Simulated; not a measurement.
# Mg on a two-dimensional sheet of Ge of the honeycomb type: a line through a two-coordinate scan, part 2 of 2

One line of a two-coordinate grid on Mg on a two-dimensional sheet of Ge of the honeycomb type (8 atoms of substrate and one adsorbate in a 2 × 2 cell): position of Mg9 along the long diagonal of the hexagonal surface cell, from above Ge1 is varied, at height of Mg9 above the plane of Ge1 = 3.17 Å.

DFT PBE+D3(BJ), scalar-relativistic, plane waves, PAW. Earlier steps stand in the parts before.

### 7 Point (2.32 Å, 3.17 Å)

Contents of input.yaml:

```yaml
crystal:
  lattice:
    - [8.0453790659, 0.0, 0.0]
    - [-4.0226895329, 6.9675026541, 0.0]
    - [0.0, 0.0, 17.6842610315]
  atoms:
    - { symbol: Ge, position: [0.1666666667, 0.3333333333, 0.2648830518] }
    - { symbol: Ge, position: [0.1666666667, 0.8333333333, 0.2648830518] }
    - { symbol: Ge, position: [0.6666666667, 0.3333333333, 0.2648830518] }
    - { symbol: Ge, position: [0.6666666667, 0.8333333333, 0.2648830518] }
    - { symbol: Ge, position: [0.3333333333, 0.1666666667, 0.2261898302] }
    - { symbol: Ge, position: [0.3333333333, 0.6666666667, 0.2261898302] }
    - { symbol: Ge, position: [0.8333333333, 0.1666666667, 0.2261898302] }
    - { symbol: Ge, position: [0.8333333333, 0.6666666667, 0.2261898302] }
    - { symbol: Mg, position: [0.3333333333, 0.1666666667, 0.4441384923] }
basis:
  ecutwfc: 420
kpoints:
  mp_grid: { grid: [6, 6, 1] }
hamiltonian:
  xc: pbe
  pseudopotentials: { kind: paw, paw: { folder: soft_1 } }
  dispersion: d3bj
scf:
  occupations: { method: gaussian, width: 0.1 }
output:
  forces: true
  eigenvalues: true
efield:
  axis: 3
  dipole_correction: true
  ramp_width: 0.04
```

Launch:

```sh
$ dft run input.yaml --threads 2 --pin off --max-ram 6144MiB --backend cpu --events-out ev --progress --plain --runs-dir out
```

The program printed, shortened:

```text
[...]
SCF converged after 11 iterations
Free energy (F): -36280.038175 eV
[...]
E sigma→0 (E₀):  -36280.034325 eV
Entropy (-TS):   -0.007701 eV (-0.856 meV/atom)
Fermi energy:    -1.799839 eV
Dipole field:    D = 0.002661 V/Å  (p = 0.014579 e·Å, saw-weighted, corrected)
Work function:   Φ+ = 4.3501 eV   Φ− = 4.3972 eV
Levels:          The Fermi level and band energies are counted from a zero that moves with the ramp; work functions are not
[...]
--- Forces (eV/Å), atoms counted from 1 ---
  atom   1  Ge    -0.00860738     0.00496947     0.08801137
  atom   2  Ge    -0.00000000    -0.00993894     0.08801137
  atom   3  Ge     0.00860738     0.00496947     0.08801137
  atom   4  Ge     0.00000000    -0.00000000     0.07441064
  atom   5  Ge    -0.00000000     0.00000000    -0.14669997
  atom   6  Ge     0.00345658     0.00199566    -0.00832299
  atom   7  Ge    -0.00000000    -0.00399132    -0.00832299
  atom   8  Ge    -0.00345658     0.00199566    -0.00832299
[...]
--- Band table (eV; the first three rows and the last of 7) ---
[...]
```

Wall time 19 s (2 threads of Arm Neoverse V2, shared host); peak memory 1.3 GiB.

Read from this run: work function 4.35 eV (top face), 4.40 eV (bottom face); gap on the mesh 0.18 eV, too small against the smearing to count; dipole along +c 0.015 e·Å per cell.

### 8 The run at (3.10 Å, 3.17 Å)

Changes to input.yaml since step 7:

```diff
@@ -14,3 +14,3 @@
     - { symbol: Ge, position: [0.8333333333, 0.6666666667, 0.2261898302] }
-    - { symbol: Mg, position: [0.3333333333, 0.1666666667, 0.4441384923] }
+    - { symbol: Mg, position: [0.3888888889, 0.1111111111, 0.4441384923] }
 basis:
```

Launch:

```sh
$ dft run input.yaml --threads 2 --pin off --max-ram 6144MiB --backend cpu --events-out ev --progress --plain --runs-dir out
```

The program printed, shortened:

```text
[...]
SCF converged after 10 iterations
Free energy (F): -36280.083938 eV
[...]
E sigma→0 (E₀):  -36280.080679 eV
Entropy (-TS):   -0.006518 eV (-0.724 meV/atom)
Fermi energy:    -1.810468 eV
Dipole field:    D = 0.007611 V/Å  (p = 0.041695 e·Å, saw-weighted, corrected)
Work function:   Φ+ = 4.3103 eV   Φ− = 4.4449 eV
Levels:          The Fermi level and band energies are counted from a zero that moves with the ramp; work functions are not
[...]
--- Forces (eV/Å), atoms counted from 1 ---
  atom   1  Ge     0.02246324    -0.01296915     0.01527972
  atom   2  Ge     0.01950780     0.01707125     0.16914861
  atom   3  Ge    -0.00503023    -0.02542988     0.16914861
  atom   4  Ge    -0.02169998     0.01252849     0.07092078
  atom   5  Ge    -0.08921331     0.05150733    -0.15075656
  atom   6  Ge     0.01017889     0.01273852     0.01016974
  atom   7  Ge    -0.00594244    -0.01518444     0.01016974
  atom   8  Ge    -0.01264878     0.00730278    -0.05319951
[...]
--- Band table (eV; the first three rows and the last of 13) ---
[...]
```

It took 35 s on 2 threads of Arm Neoverse V2, shared host; peak memory 1.5 GiB.

From the log: work function 4.31 eV (top face), 4.44 eV (bottom face); gap on the mesh 0.16 eV, too small against the smearing to count; dipole along +c 0.042 e·Å per cell.

### 9 Point (4.64 Å, 3.17 Å)

Changes to input.yaml since step 8:

```diff
@@ -14,3 +14,3 @@
     - { symbol: Ge, position: [0.8333333333, 0.6666666667, 0.2261898302] }
-    - { symbol: Mg, position: [0.3888888889, 0.1111111111, 0.4441384923] }
+    - { symbol: Mg, position: [0.5, 0.0, 0.4441384923] }
 basis:
```

Launch:

```sh
$ dft run input.yaml --threads 2 --pin off --max-ram 6144MiB --backend cpu --events-out ev --progress --plain --runs-dir out
```

The program printed, shortened:

```text
[...]
SCF converged after 9 iterations
Free energy (F): -36280.169198 eV
[...]
E sigma→0 (E₀):  -36280.164873 eV
Entropy (-TS):   -0.008649 eV (-0.961 meV/atom)
Fermi energy:    -1.881867 eV
Dipole field:    D = 0.011165 V/Å  (p = 0.061165 e·Å, saw-weighted, corrected)
Work function:   Φ+ = 4.3374 eV   Φ− = 4.5348 eV
Levels:          The Fermi level and band energies are counted from a zero that moves with the ramp; work functions are not
[...]
--- Forces (eV/Å), atoms counted from 1 ---
  atom   1  Ge     0.00000000    -0.00000000     0.01241306
  atom   2  Ge     0.07397503     0.04270950     0.16761538
  atom   3  Ge    -0.00000000    -0.08541900     0.16761538
  atom   4  Ge    -0.07397503     0.04270950     0.16761538
  atom   5  Ge    -0.01666439     0.00962119    -0.02663817
  atom   6  Ge    -0.00000000    -0.01924238    -0.02663817
  atom   7  Ge     0.01666439     0.00962119    -0.02663817
  atom   8  Ge    -0.00000000     0.00000000    -0.05427819
[...]
--- Band table (eV; the first three rows and the last of 7) ---
[...]
```

Run time: 16 s. Hardware: 2 threads of Arm Neoverse V2, shared host; peak memory 1.3 GiB.

From the log: work function 4.34 eV (top face), 4.53 eV (bottom face); gap on the mesh 0.05 eV, too small against the smearing to count; dipole along +c 0.061 e·Å per cell.

### 10 Grid point (6.19 Å, 3.17 Å)

Changes to input.yaml since step 9:

```diff
@@ -14,3 +14,3 @@
     - { symbol: Ge, position: [0.8333333333, 0.6666666667, 0.2261898302] }
-    - { symbol: Mg, position: [0.5, 0.0, 0.4441384923] }
+    - { symbol: Mg, position: [0.6111111111, -0.1111111111, 0.4441384923] }
 basis:
```

Launch:

```sh
$ dft run input.yaml --threads 2 --pin off --max-ram 6144MiB --backend cpu --events-out ev --progress --plain --runs-dir out
```

The program printed, shortened:

```text
Warning: RAYON_NUM_THREADS=2 ignored (pool sized by the plan → 2); use --threads N
[...]
Pseudopotentials: kind: paw
Pseudopotential: Ge, paw, valence charge 14, recommended cutoff 420 eV (normal), <dir>
Pseudopotential: Mg, paw, valence charge 10, recommended cutoff 420 eV (normal), <dir>
Functional definition: PBE
[...]
Crystal: 9 atoms, lattice volume = 991.312 Å³
Basis set: ecut = 420 eV, 19469 PW (Γ), exchange–correlation on 108×108×240 points (8 copies of the dense FFT grid, shifted against one another)
Bands: 74, of which v1, the nominal top of the filled ones, is band 61 counted from 1 (60 counted from 0)
Symmetry: 2 space group operations
Space group: Cm (ITA 8), of the structure as read, at distance tolerance 1.0e-4 Å
k-points: 13 of 36 (time reversal used)
[...]
SCF converged after 10 iterations
Free energy (F): -36280.173637 eV
[...]
E sigma→0 (E₀):  -36280.171358 eV
Entropy (-TS):   -0.004558 eV (-0.506 meV/atom)
Fermi energy:    -1.737968 eV
Dipole field:    D = 0.022227 V/Å  (p = 0.121767 e·Å, saw-weighted, corrected)
Work function:   Φ+ = 4.0998 eV   Φ− = 4.4929 eV
Levels:          The Fermi level and band energies are counted from a zero that moves with the ramp; work functions are not
[...]
--- Forces (eV/Å), atoms counted from 1 ---
  atom   1  Ge    -0.05143569     0.02969641     0.02720371
  atom   2  Ge     0.03551695    -0.03429828     0.06003671
  atom   3  Ge     0.04746166    -0.01360945     0.06003671
  atom   4  Ge    -0.02039940     0.01177760     0.32668920
  atom   5  Ge     0.02275549    -0.01313789     0.03795580
  atom   6  Ge    -0.11252038    -0.07278591    -0.11270254
  atom   7  Ge     0.00677425     0.13383846    -0.11270254
  atom   8  Ge     0.06819401    -0.03937183    -0.07793552
[...]
--- Band table (eV; the first three rows and the last of 13) ---
[...]
```

It took 33 s on 2 threads of Arm Neoverse V2, shared host; peak memory 1.5 GiB.

This gives work function 4.10 eV (top face), 4.49 eV (bottom face); gap on the mesh 0.11 eV, too small against the smearing to count; dipole along +c 0.122 e·Å per cell.

### 11 What came out

The summary covers parts 1 to 2.

| position of Mg9 along the long diagonal of the hexagonal surface cell, from above Ge1 (Å) | step | energy (eV) | slope (eV per Å) | band gap on the k-mesh (eV) | dipole moment (e·Å) |
| --- | --- | --- | --- | --- | --- |
| 0.00 | 3 | 0.00 | 0.00 | 0.120 | 0.144 |
| 0.77 | 4 | 0.017 | 0.05 | 0.138 | 0.117 |
| 1.55 | 5 | 0.09 | 0.11 | 0.178 | 0.052 |
| 2.32 | 7 | 0.14 | 0.00 | 0.178 | 0.015 |
| 3.10 | 8 | 0.09 | −0.10 | 0.160 | 0.042 |
| 3.87 | – | 0.027 | −0.06 | 0.090 | 0.065 |
| 4.64 | 9 | 0.007 | 0.00 | 0.046 | 0.061 |
| 5.42 | – | 0.008 | 0.00 | 0.064 | 0.080 |
| 6.19 | 10 | 0.0030 | 0.00 | 0.115 | 0.122 |

Energies count from the lowest point of the line. Rows without a step come from runs not printed here or follow by symmetry. Slopes come from the forces (and the stress, where the cell changes), not from differences of energies.

| run | outcome |
| --- | --- |
| step 6, run with scf.algorithm direct_min (against step 5) | 0.0 meV/atom |

Of the points computed the energy is lowest at 0.00 Å. The line crosses 2 dips; the next, at 4.64 Å, lies 0.007 eV higher. The highest point computed, at 2.32 Å, lies 0.14 eV above the lowest. This is one cut through a surface in two coordinates; the map's lowest point lies off it. The host is rigid and the atom is kept to this plane, so wells and barriers of the map are not those of diffusion. The gap on the mesh closes on part of the grid. 
